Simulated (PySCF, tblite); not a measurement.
**C₃H₆B₂O: geometry, infrared bands, NMR shifts and spin-spin couplings**

What infrared bands, NMR shifts and spin-spin couplings should C₃H₆B₂O (`C#CBOBC`) show?

Programs: tblite 0.8.0 and PySCF 2.14.0, with density-fitted response routines of our own. Each step states its level of theory. These are calculated values for one molecule in the gas phase, unless marked as measured. Atoms count from 0, in the outputs and in this text.

## (1) Starting geometry

12 atoms, charge 0, multiplicity 1; geometry from: force field or distance geometry start.

Bonds of the start (Å): C0–C1 1.22, C1–B2 1.53, B2–O3 1.47, O3–B4 1.47, B4–C5 1.58, C0–H6 1.06, B2–H7 1.20, B4–H8 1.19, C5–H9 1.11, C5–H10 1.12, C5–H11 1.11.

## (2) Geometry optimisation with GFN2-xTB

Job settings and geometry (Å):

```
{"job": {"kind": "relax", "xc": "GFN2-xTB", "basis": "xTB"}, "charge": 0, "multiplicity": 1}
C      2.676700    -0.694500     0.338200
C      1.986200     0.313600     0.256000
B      1.127400     1.577100     0.151200
O     -0.328200     1.394000     0.230400
B     -0.709200    -0.020300     0.133700
C     -2.165200    -0.547500    -0.175900
H      3.256600    -1.578800     0.414100
H      1.472100     2.418000    -0.635800
H      0.178500    -0.805100    -0.021200
H     -2.953500     0.111500     0.246600
H     -2.275500    -1.542000     0.318400
H     -2.264700    -0.626900    -1.281800
```

Run with:

```console
$ OMP_NUM_THREADS=1 python probes_run.py task.json out
```

This one command runs all jobs of the session in turn.

The log of the run:

```text
step      E/eV     max force
  0    -434.57113    3.366
  1    -434.88375    4.156
  2    -434.93986    4.368
  3    -435.23489    1.017
  4    -435.28566    0.634
  5    -435.34519    0.602
  6    -435.36720    0.549
  7    -435.41384    0.642
  8    -435.44682    0.661
  9    -435.48656    0.478
 10    -435.52147    0.487
 11    -435.55490    0.424
 12    -435.57966    0.335
 13    -435.59639    0.352
 14    -435.61231    0.404
 15    -435.63057    0.401
 16    -435.64746    0.311
 17    -435.66229    0.330
 18    -435.67689    0.338
 19    -435.69019    0.267
 20    -435.69975    0.223
 21    -435.70675    0.271
 22    -435.71372    0.318
 23    -435.72160    0.291
 24    -435.72865    0.184
 25    -435.73279    0.134
 26    -435.73520    0.172
 27    -435.73738    0.187
 28    -435.73980    0.162
 29    -435.74277    0.119
 30    -435.74610    0.120
 31    -435.74925    0.146
 32    -435.75214    0.181
 33    -435.75519    0.158
 34    -435.75949    0.168
 35    -435.76732    0.228
 36    -435.77465    0.224
 37    -435.77859    0.513
 38    -435.78388    0.182
 39    -435.78685    0.132
 40    -435.79025    0.156
 41    -435.79209    0.125
 42    -435.79374    0.095
 43    -435.79486    0.105
 44    -435.79629    0.122
 45    -435.79803    0.119
 46    -435.80017    0.101
 47    -435.80273    0.114
 48    -435.80645    0.220
 49    -435.80574    0.474
 50    -435.81488    0.280
 51    -435.82213    0.493
 52    -435.82658    0.621
 53    -435.83988    0.546
 54    -435.85362    0.522
 55    -435.87119    0.469
 56    -435.88328    0.255
 57    -435.89073    0.233
 58    -435.90708    0.687
 59    -435.91780    0.432
 60    -435.93017    0.404
 61    -435.95911    0.440
 62    -435.98194    0.336
 63    -435.99340    0.318
 64    -435.99858    0.435
 65    -436.01189    0.409
 66    -436.01919    0.339
 67    -436.02975    0.276
 68    -436.03449    0.364
 69    -436.04233    0.299
 70    -436.05110    0.320
 71    -436.06115    0.314
 72    -436.07025    0.249
 73    -436.08060    0.278
 74    -436.08690    0.213
 75    -436.09446    0.256
 76    -436.10102    0.290
 77    -436.10519    0.499
 78    -436.11164    0.296
 79    -436.11801    0.278
 80    -436.12812    0.224
 81    -436.13761    0.516
 82    -436.14573    0.658
 83    -436.15571    0.255
 84    -436.16377    0.323
 85    -436.17432    0.296
 86    -436.18459    0.222
 87    -436.19049    0.393
 88    -436.18527    1.279
 89    -436.19638    0.149
 90    -436.19888    0.160
 91    -436.20403    0.276
 92    -436.20556    0.144
 93    -436.20716    0.117
 94    -436.20889    0.097
 95    -436.21048    0.131
 96    -436.21174    0.109
 97    -436.21271    0.098
 98    -436.21345    0.083
 99    -436.21407    0.077
100    -436.21456    0.063
101    -436.21490    0.082
102    -436.21518    0.082
103    -436.21550    0.064
104    -436.21588    0.042
105    -436.21626    0.059
106    -436.21661    0.099
107    -436.21693    0.113
108    -436.21718    0.103
109    -436.21733    0.086
110    -436.21740    0.067
111    -436.21747    0.047
112    -436.21755    0.025
113    -436.21766    0.031
114    -436.21775    0.032
115    -436.21782    0.033
116    -436.21787    0.025
117    -436.21794    0.024
118    -436.21800    0.027
119    -436.21806    0.021
120    -436.21809    0.015
121    -436.21811    0.017
122    -436.21813    0.013
123    -436.21815    0.016
124    -436.21818    0.018
125    -436.21824    0.019
126    -436.21831    0.027
127    -436.21840    0.033
128    -436.21852    0.032
129    -436.21870    0.044
130    -436.21905    0.056
131    -436.21965    0.078
132    -436.22042    0.084
133    -436.22089    0.117
134    -436.22063    0.140
135    -436.22177    0.056
136    -436.22189    0.052
137    -436.22204    0.049
138    -436.22230    0.043
139    -436.22245    0.036
140    -436.22262    0.037
141    -436.22256    0.066
142    -436.22271    0.023
143    -436.22274    0.006
```

Along the way: (not every step is listed)

```csv
step,energy from step 0 (eV),largest force (eV/Å)
0,0.0000,3.3661
1,-0.3126,4.1558
2,-0.3687,4.3681
3,-0.6638,1.0170
4,-0.7145,0.6338
5,-0.7741,0.6025
6,-0.7961,0.5492
7,-0.8427,0.6415
8,-0.8757,0.6606
21,-1.1356,0.2709
34,-1.1884,0.1678
47,-1.2316,0.1142
60,-1.3590,0.4045
73,-1.5095,0.2782
86,-1.6135,0.2225
99,-1.6429,0.0774
112,-1.6464,0.0250
125,-1.6471,0.0191
138,-1.6512,0.0432
139,-1.6513,0.0359
140,-1.6515,0.0369
141,-1.6514,0.0664
142,-1.6516,0.0230
143,-1.6516,0.0064
```

Close pairs (by a distance rule), those that changed most:

```csv
bond,before (Å),after (Å),change (Å)
O3–B4,1.468,1.299,-0.169
B2–O3,1.469,1.303,-0.166
C5–H10,1.116,1.088,-0.028
C5–H11,1.113,1.088,-0.025
C5–H9,1.111,1.087,-0.024
C0–C1,1.225,1.203,-0.022
B2–H7,1.202,1.183,-0.019
B4–C5,1.579,1.595,+0.016
```

The end geometry stands in the next job.

## (3) Vibrational analysis with GFN2-xTB

Job settings and geometry (Å):

```
{"job": {"kind": "ir", "xc": "GFN2-xTB", "basis": "xTB"}, "charge": 0, "multiplicity": 1}
C      3.183141    -0.122962     1.087953
C      2.287918     0.341674     0.432309
B      1.155247     0.945626    -0.400635
O      0.077707     0.258876    -0.655141
B     -1.003811    -0.430306    -0.860400
C     -2.231655    -0.355780     0.155082
H      3.969784    -0.523115     1.660819
H      1.266100     2.046016    -0.819920
H     -1.067532    -1.113523    -1.824216
H     -2.049174     0.316864     0.989458
H     -2.452238    -1.340467     0.561774
H     -3.134288    -0.023587    -0.353109
```

The log of the run:

```text
mode    cm-1     km/mol
  1      63.2      0.33
  2      76.7      0.34
  3     123.2      0.39
  4     159.3      0.38
  5     225.4      0.85
  6     308.8      0.96
  7     399.8      1.91
  8     484.3      3.73
  9     647.3      6.06
 10     669.2     18.49
 11     685.0      6.95
 12     771.5     84.12
 13     785.2     26.91
 14     870.6     28.09
 15     889.5    101.09
 16     975.5     50.35
 17     986.5      6.38
 18    1097.8    161.34
 19    1240.0     48.49
 20    1379.6     21.65
 21    1492.3      1.30
 22    1494.6     20.36
 23    1606.5    444.02
 24    2214.0     28.91
 25    2513.8    233.27
 26    2518.3    142.43
 27    3023.0     33.85
 28    3034.4     31.38
 29    3040.1     30.12
 30    3357.8      1.59
```

Which atoms move in the most intense modes:

```csv
cm⁻¹,km/mol,atoms
772,84.1,"H7 47 %, B2 29 %, H6 12 %"
890,101.1,"B4 26 %, H10 19 %, H11 18 %, H8 18 %"
976,50.4,"B4 36 %, H9 28 %, C5 22 %"
1098,161.3,"H8 39 %, H7 32 %, B2 13 %"
1240,48.5,"B2 39 %, B4 37 %, H8 10 %"
1606,444.0,"O3 56 %, B4 23 %, B2 20 %"
2514,233.3,"H8 81 %, H7 12 %"
2518,142.4,"H7 81 %, H8 12 %"
```

## (4) NMR shieldings: PBE0/pcSseg-1

Settings changed since step 3:

```diff
@@ -1,2 +1,2 @@
-{"job": {"kind": "ir", "xc": "GFN2-xTB", "basis": "xTB"}, "charge": 0, "multiplicity": 1}
+{"job": {"kind": "nmr", "xc": "PBE0", "basis": "pcSseg-1"}, "charge": 0, "multiplicity": 1}
 C      3.183141    -0.122962     1.087953
```

With the program's defaults for keys left out, this is: GIAO PBE0/pcSseg-1 NMR shielding, non-relativistic, gas phase.

The log of the run:

```text
coarse grid: 10240 points
cycle   1  E = -242.4053516792  dE =  7.119e-01  |g| = 6.705e-01  |ddm| = 3.001e+00
cycle   2  E = -242.2987504054  dE =  1.066e-01  |g| = 1.006e+00  |ddm| = 1.070e+00
cycle   3  E = -242.4912694365  dE = -1.925e-01  |g| = 1.683e-01  |ddm| = 6.460e-01
cycle   4  E = -242.4972375127  dE = -5.968e-03  |g| = 5.202e-02  |ddm| = 1.402e-01
cycle   5  E = -242.4976333143  dE = -3.958e-04  |g| = 3.563e-02  |ddm| = 5.348e-02
cycle   6  E = -242.4979450822  dE = -3.118e-04  |g| = 3.156e-03  |ddm| = 2.329e-02
cycle   7  E = -242.4979474039  dE = -2.322e-06  |g| = 9.594e-04  |ddm| = 3.451e-03
final grid: 99480 points
cycle   8  E = -242.5439870641  dE = -3.941e-05  |g| = 9.975e-03  |ddm| = 2.678e-02
cycle   9  E = -242.5439657405  dE =  2.132e-05  |g| = 1.503e-02  |ddm| = 1.411e-02
cycle  10  E = -242.5440072956  dE = -4.156e-05  |g| = 1.428e-03  |ddm| = 8.138e-03
cycle  11  E = -242.5440077606  dE = -4.650e-07  |g| = 3.482e-04  |ddm| = 1.275e-03
cycle  12  E = -242.5440077782  dE = -1.765e-08  |g| = 2.031e-04  |ddm| = 3.079e-04
cycle  13  E = -242.5440077870  dE = -8.790e-09  |g| = 6.897e-05  |ddm| = 1.601e-04
cycle  14  E = -242.5440077883  dE = -1.312e-09  |g| = 7.156e-06  |ddm| = 5.554e-05
cycle  15  E = -242.5440077883  dE = -1.029e-11  |g| = 1.419e-06  |ddm| = 6.673e-06
converged SCF energy = -242.5440077883

GIAO shielding tensors (ppm)
atom      isotropic    diamagn.    paramagn.     s11        s22        s33       span
  0 C       82.365     261.562    -179.197      6.973     24.365    215.757    208.783
  1 C       92.597     256.671    -164.074     -9.720     -2.925    290.435    300.154
  2 B       72.739     196.710    -123.971     39.842     65.858    112.518     72.676
  3 O       19.402     390.190    -370.787    -94.805     51.489    101.523    196.328
  4 B       56.822     194.571    -137.748      2.212     62.057    106.198    103.987
  5 C      175.549     253.902     -78.353    158.766    173.541    194.340     35.575
  6 H       29.152      33.394      -4.242     25.119     25.308     37.029     11.910
  7 H       26.696      28.201      -1.506     24.518     26.430     29.138      4.620
  8 H       26.051      29.729      -3.678     24.457     25.046     28.650      4.194
  9 H       31.401      32.522      -1.121     27.854     30.045     36.305      8.451
 10 H       30.949      30.310       0.640     27.909     28.533     36.407      8.498
 11 H       30.957      29.005       1.952     27.796     28.446     36.629      8.834
```

It took 30 s on 1 thread of Arm Neoverse N1, shared host; peak memory 0.74 GiB.

Shifts follow as δ = σ(reference) − σ, with reference shieldings (ppm) from runs at the same level and on the same kind of geometry: 1H TMS 31.72, 13C TMS 186.9, 17O H2O 336.1, 11B BF3·OEt2 100.1. The references are single molecules in the gas phase, so shifts against H2O, NH3, PH3, H3PO4 or CFCl3 are not on the usual liquid scales and can be off by tens of ppm. Atoms listed in one row are averaged.

```csv
atoms,environment,σ (ppm),δ (ppm),δ scaled to CDCl3
C0,terminal alkyne carbon,82.4,104.6,100.1
C1,alkyne carbon,92.6,94.3,90.1
C5,methyl carbon bonded to B,175.5,11.4,9.2
H8,"hydrogen on a boron bonded to C, O",26.05,5.67,–
H7,"hydrogen on a boron bonded to C, O",26.70,5.02,–
H6,hydrogen on a terminal alkyne carbon,29.15,2.56,2.52
"H9, H10, H11",hydrogen on a methyl carbon bonded to B,31.10,0.61,0.68
B4,"boron bonded to C, O, H",56.8,43.2,–
B2,"boron bonded to C, O, H",72.7,27.3,–
O3,oxygen bonded to 2 B,19.4,316.7,–
```

The scaled column applies a straight-line fit of computed shieldings to shifts measured in CDCl3 (root-mean-square error 0.16 ppm for H, 1.9 ppm for C).

Charges from the same density, by scheme (e):

```csv
atoms,Mulliken,IAO,Hirshfeld,ESP fit
C0,-0.22,-0.18,-0.08,-0.33
C1,-0.04,-0.15,-0.12,-0.18
B2,0.37,0.25,0.21,0.47
O3,-0.32,-0.30,-0.15,-0.35
B4,0.36,0.30,0.22,0.59
C5,-0.53,-0.59,-0.20,-0.62
```

Mayer bond orders: C0–C1 2.51, C1–B2 1.02, B2–O3 1.20, O3–B4 1.19, B4–C5 1.02.

The fields below are evaluated on a grid from the run's orbitals.

Frontier orbitals at PBE0/pcSseg-1, with the share of their density that lies nearest to each atom:

```csv
orbital,energy (eV),lies on
HOMO,-8.25,"C0, C1 about 24 % each; H8 13 %; O3 13 %"
LUMO,-1.33,B2 37 %; C0 21 %; C1 13 %
```

ELF in a plane through or near 7 of the atoms.

Ten even steps from '0' (0.00) to '9' (0.99):
```
0000000000000000000000000000
0000000000000000000000000000
0000000000000000000000000000
0000000000000000000000000000
0000010000000000013310000000
0001998333100000179980000000
0005999665310000279991000000
0004999577520000279970000000
0000686387630111653664100000
0000256762751552882899500000
0000257842965874697999700000
0000145668916767365799500000
0000012334323787211132000000
0000000002784254100000000000
0000000005995011000000000000
0000000006996000000000000000
0000000002673000000000000000
0000000000000000000000000000
0000000000000000000000000000
0000000000000000000000000000
```
The map spans 13.4 Å across and 9.2 Å up, centred on the molecule. Atoms in the plane (x, y in Å): C0 (-3.3, 0.7), C1 (-2.4, 0.0), B2 (-1.2, -1.0), O3 (0.0, -0.7), C5 (2.2, 0.5), H6 (-4.1, 1.4), H10 (2.5, 1.4).

On the surface of density 0.002 e/bohr³ the electrostatic potential runs from -0.72 V near C1 to 1.54 V near H6.

## (5) Indirect couplings: B3LYP/pcJ-1

Settings changed since step 4:

```diff
@@ -1,2 +1,2 @@
-{"job": {"kind": "nmr", "xc": "PBE0", "basis": "pcSseg-1"}, "charge": 0, "multiplicity": 1}
+{"job": {"kind": "j", "xc": "B3LYP", "basis": "pcJ-1"}, "charge": 0, "multiplicity": 1}
 C      3.183141    -0.122962     1.087953
```

Method: B3LYP/pcJ-1 indirect spin-spin coupling, non-relativistic, gas phase.

The log of the run:

```text
coarse grid: 10240 points
cycle   1  E = -242.7304211100  dE =  6.522e-01  |g| = 7.700e-01  |ddm| = 2.904e+00
cycle   2  E = -242.5393864589  dE =  1.910e-01  |g| = 1.259e+00  |ddm| = 1.176e+00
cycle   3  E = -242.8364930631  dE = -2.971e-01  |g| = 2.171e-01  |ddm| = 7.706e-01
cycle   4  E = -242.8459551109  dE = -9.462e-03  |g| = 7.299e-02  |ddm| = 1.762e-01
cycle   5  E = -242.8466201240  dE = -6.650e-04  |g| = 5.362e-02  |ddm| = 7.161e-02
cycle   6  E = -242.8473225159  dE = -7.024e-04  |g| = 4.778e-03  |ddm| = 3.330e-02
cycle   7  E = -242.8473274824  dE = -4.966e-06  |g| = 1.530e-03  |ddm| = 4.583e-03
final grid: 99480 points
cycle   8  E = -242.9043957370  dE = -1.326e-04  |g| = 6.748e-03  |ddm| = 1.850e-02
cycle   9  E = -242.9043886477  dE =  7.089e-06  |g| = 8.781e-03  |ddm| = 9.792e-03
cycle  10  E = -242.9044053896  dE = -1.674e-05  |g| = 1.348e-03  |ddm| = 5.581e-03
cycle  11  E = -242.9044055876  dE = -1.980e-07  |g| = 8.709e-04  |ddm| = 1.264e-03
cycle  12  E = -242.9044057312  dE = -1.436e-07  |g| = 2.843e-04  |ddm| = 5.730e-04
cycle  13  E = -242.9044057495  dE = -1.832e-08  |g| = 4.298e-05  |ddm| = 1.788e-04
cycle  14  E = -242.9044057500  dE = -5.063e-10  |g| = 1.027e-05  |ddm| = 4.115e-05
converged SCF energy = -242.9044057500

Indirect spin-spin couplings (Hz)
  i      j    bonds     total        FC       PSO       DSO        SD
  0 C    1 C    1    163.401   157.562     5.781     0.058         -
  0 C    2 B    2     21.922    20.084     1.414    -0.153     0.578
  0 C    3 O    3     -1.577    -1.769     0.155     0.036         -
  0 C    6 H    1    255.306   256.591    -1.633     0.348         -
  0 C    7 H    3      3.691     3.130     0.937    -0.376         -
  0 C    8 H    5      0.397     0.396     0.175    -0.175         -
  1 C    2 B    1    104.807   105.884    -1.644     0.266     0.302
  1 C    3 O    2     -3.341    -3.472     0.139    -0.009         -
  1 C    4 B    3      0.720     0.730     0.067    -0.075    -0.002
  1 C    5 C    4     -0.625    -0.629     0.022    -0.018         -
  1 C    6 H    2     45.643    41.162     5.744    -1.264         -
  1 C    7 H    2     16.624    16.795    -0.088    -0.083         -
  1 C    8 H    4     -1.576    -1.579     0.149    -0.147         -
  1 C   10 H    5      0.869     0.868     0.077    -0.077         -
  1 C   11 H    5      0.461     0.462     0.178    -0.179         -
  2 B    3 O    1    -37.848   -43.189     6.031    -0.128    -0.562
  2 B    4 B    2      7.882     8.083     0.115    -0.388     0.072
  2 B    5 C    3      0.380     0.401     0.046    -0.089     0.022
  2 B    6 H    3      3.729     3.591     0.628    -0.555     0.065
  2 B    7 H    1    154.084   153.798    -1.227     0.990     0.522
  2 B    8 H    3      1.612     1.625     0.565    -0.608     0.030
  2 B   10 H    4     -0.168    -0.124     0.361    -0.400    -0.005
  2 B   11 H    4     -0.345    -0.301     0.362    -0.401    -0.004
  3 O    4 B    1    -32.786   -38.250     6.038    -0.124    -0.450
  3 O    5 C    2     -2.220    -2.832     0.606     0.006         -
  3 O    6 H    4      1.330     1.164     0.019     0.147         -
  3 O    7 H    2     -7.250    -8.033     0.655     0.128         -
  3 O    8 H    2     -8.527    -9.361     0.712     0.123         -
  3 O    9 H    3     -3.635    -3.795     0.197    -0.037         -
  3 O   10 H    3     -2.922    -3.040    -0.041     0.160         -
  3 O   11 H    3     -2.665    -2.790    -0.037     0.163         -
  4 B    5 C    1     55.401    56.507    -1.718     0.208     0.404
  4 B    7 H    3      1.265     1.307     0.554    -0.614     0.019
  4 B    8 H    1    146.083   146.026    -1.360     0.962     0.455
  4 B    9 H    2     -7.012    -6.739    -0.062    -0.250     0.039
  4 B   10 H    2     -4.193    -4.212     0.023    -0.159     0.155
  4 B   11 H    2     -4.069    -4.067     0.016    -0.166     0.148
  5 C    6 H    6     -0.209    -0.185     0.107    -0.130         -
  5 C    7 H    4     -0.810    -0.775     0.153    -0.188         -
  5 C    8 H    2     16.135    16.365    -0.036    -0.193         -
  5 C    9 H    1    126.373   124.212     1.633     0.528         -
  5 C   10 H    1    123.659   121.345     1.812     0.502         -
  5 C   11 H    1    124.000   121.691     1.809     0.500         -
  6 H    7 H    4     -1.145    -1.119     1.350    -1.375         -
  6 H    8 H    6     -0.582    -0.505     0.599    -0.676         -
  7 H    8 H    4     -2.110    -1.997     1.066    -1.179         -
  7 H   10 H    5      0.630     0.724     1.012    -1.106         -
  7 H   11 H    5      1.286     1.362     0.603    -0.679         -
  8 H    9 H    3      7.656     7.800     2.101    -2.244         -
  8 H   10 H    3      0.317     0.391     0.585    -0.659         -
  8 H   11 H    3      0.460     0.535     0.565    -0.639         -
  9 H   10 H    2    -14.189   -14.331     2.954    -2.812         -
  9 H   11 H    2    -13.892   -14.031     2.968    -2.830         -
 10 H   11 H    2    -19.626   -19.790     2.941    -2.777         -
```

Run time: 53 s. Hardware: 1 thread of Arm Neoverse N1, shared host; peak memory 0.99 GiB.

Couplings of 1 Hz or more, nine at most for each number of bonds, with means over like pairs (isotopes 11B, 13C, 1H, 17O):

```csv
pair,bonds,J (Hz),Fermi contact (Hz)
C0–H6,1,255.3,256.6
C0–C1,1,163.4,157.6
B2–H7,1,154.1,153.8
B4–H8,1,146.1,146.0
C5–H9,1,124.7,122.4
C1–B2,1,104.8,105.9
B4–C5,1,55.4,56.5
B2–O3,1,-37.8,-43.2
O3–B4,1,-32.8,-38.2
C1–H6,2,45.6,41.2
C0–B2,2,21.9,20.1
C1–H7,2,16.6,16.8
C5–H8,2,16.1,16.4
H9–H10,2,-15.9,-16.1
O3–H8,2,-8.5,-9.4
B2–B4,2,7.9,8.1
O3–H7,2,-7.2,-8.0
B4–H9,2,-5.1,-5.0
B2–H6,3,3.7,3.6
C0–H7,3,3.7,3.1
O3–H9,3,-3.1,-3.2
H8–H9,3,2.8,2.9
B2–H8,3,1.6,1.6
C0–O3,3,-1.6,-1.8
B4–H7,3,1.3,1.3
H7–H8,4,-2.1,-2.0
C1–H8,4,-1.6,-1.6
O3–H6,4,1.3,1.2
H6–H7,4,-1.1,-1.1
```

The spin-dipole term was solved for some atoms only; pairs without it lack that part.

The response was solved for the nuclei of B, C, H alone, so couplings that need other nuclei can be missing.

Quadrupole couplings from the field gradients of the same density:

```csv
atom,isotope,eQq/h (MHz),η
O3,17O,-4.738,0.10
B4,11B,4.102,0.48
B2,11B,3.622,0.49
```

Joined with the shifts from before (PBE0/pcSseg-1, scaled to CDCl3 for protons on carbon, raw for the others), the couplings predict the line list below for 500 MHz. H–H couplings in it are scaled by factors fitted to measured ones, so they differ from the table. Couplings to quadrupolar nuclei are left out.

1H NMR δ 5.67 (br, 1H), 5.02 (br, 1H), 2.52 (s, 1H), 0.68 (m, 3H).

## (6) Results

```
                                                              quantity                       value
                             strongest single infrared mode (GFN2-xTB)       1606 cm⁻¹, 444 km/mol
                                          zero-point energy (GFN2-xTB)               53.1 kcal/mol
                                13C shifts against TMS (PBE0/pcSseg-1)       104.6, 94.3, 11.4 ppm
1H shifts against TMS (PBE0/pcSseg-1, means over atoms taken as alike)  5.67, 5.02, 2.56, 0.61 ppm
                           11B shifts against BF3·OEt2 (PBE0/pcSseg-1)              43.2, 27.3 ppm
                                17O shifts against H2O (PBE0/pcSseg-1)                   316.7 ppm
                                 surface potential, least and greatest          -0.72 V and 1.54 V
                           largest coupling of the table (B3LYP/pcJ-1)     1J(C,H) C0–H6, 255.3 Hz
```

What this shows: Relaxing lowered the energy by 1.652 eV in 143 steps; the close pair that moved most is O3–B4, from 1.468 to 1.299 Å. All 30 modes are real, so the xTB geometry is a minimum. The strongest single mode, at 1606 cm⁻¹, moves mainly O3. Unscaled tight-binding wavenumbers are off by several per cent, some by more. Its intensities can rank the bands wrongly. At PBE0/pcSseg-1: The widest tensor belongs to C1: span 300 ppm, with a paramagnetic part of -164 ppm. By nearest atom (PBE0/pcSseg-1), the HOMO sits on C0, C1 about 24 % each; H8 13 % and the LUMO on B2 37 %; C0 21 %. Of the pairs tabulated at B3LYP/pcJ-1, C0–H6 couples most strongly (255.3 Hz; Fermi contact 256.6 Hz). Couplings across rotatable bonds belong to this one conformer; where others are populated, the observed values are averages.
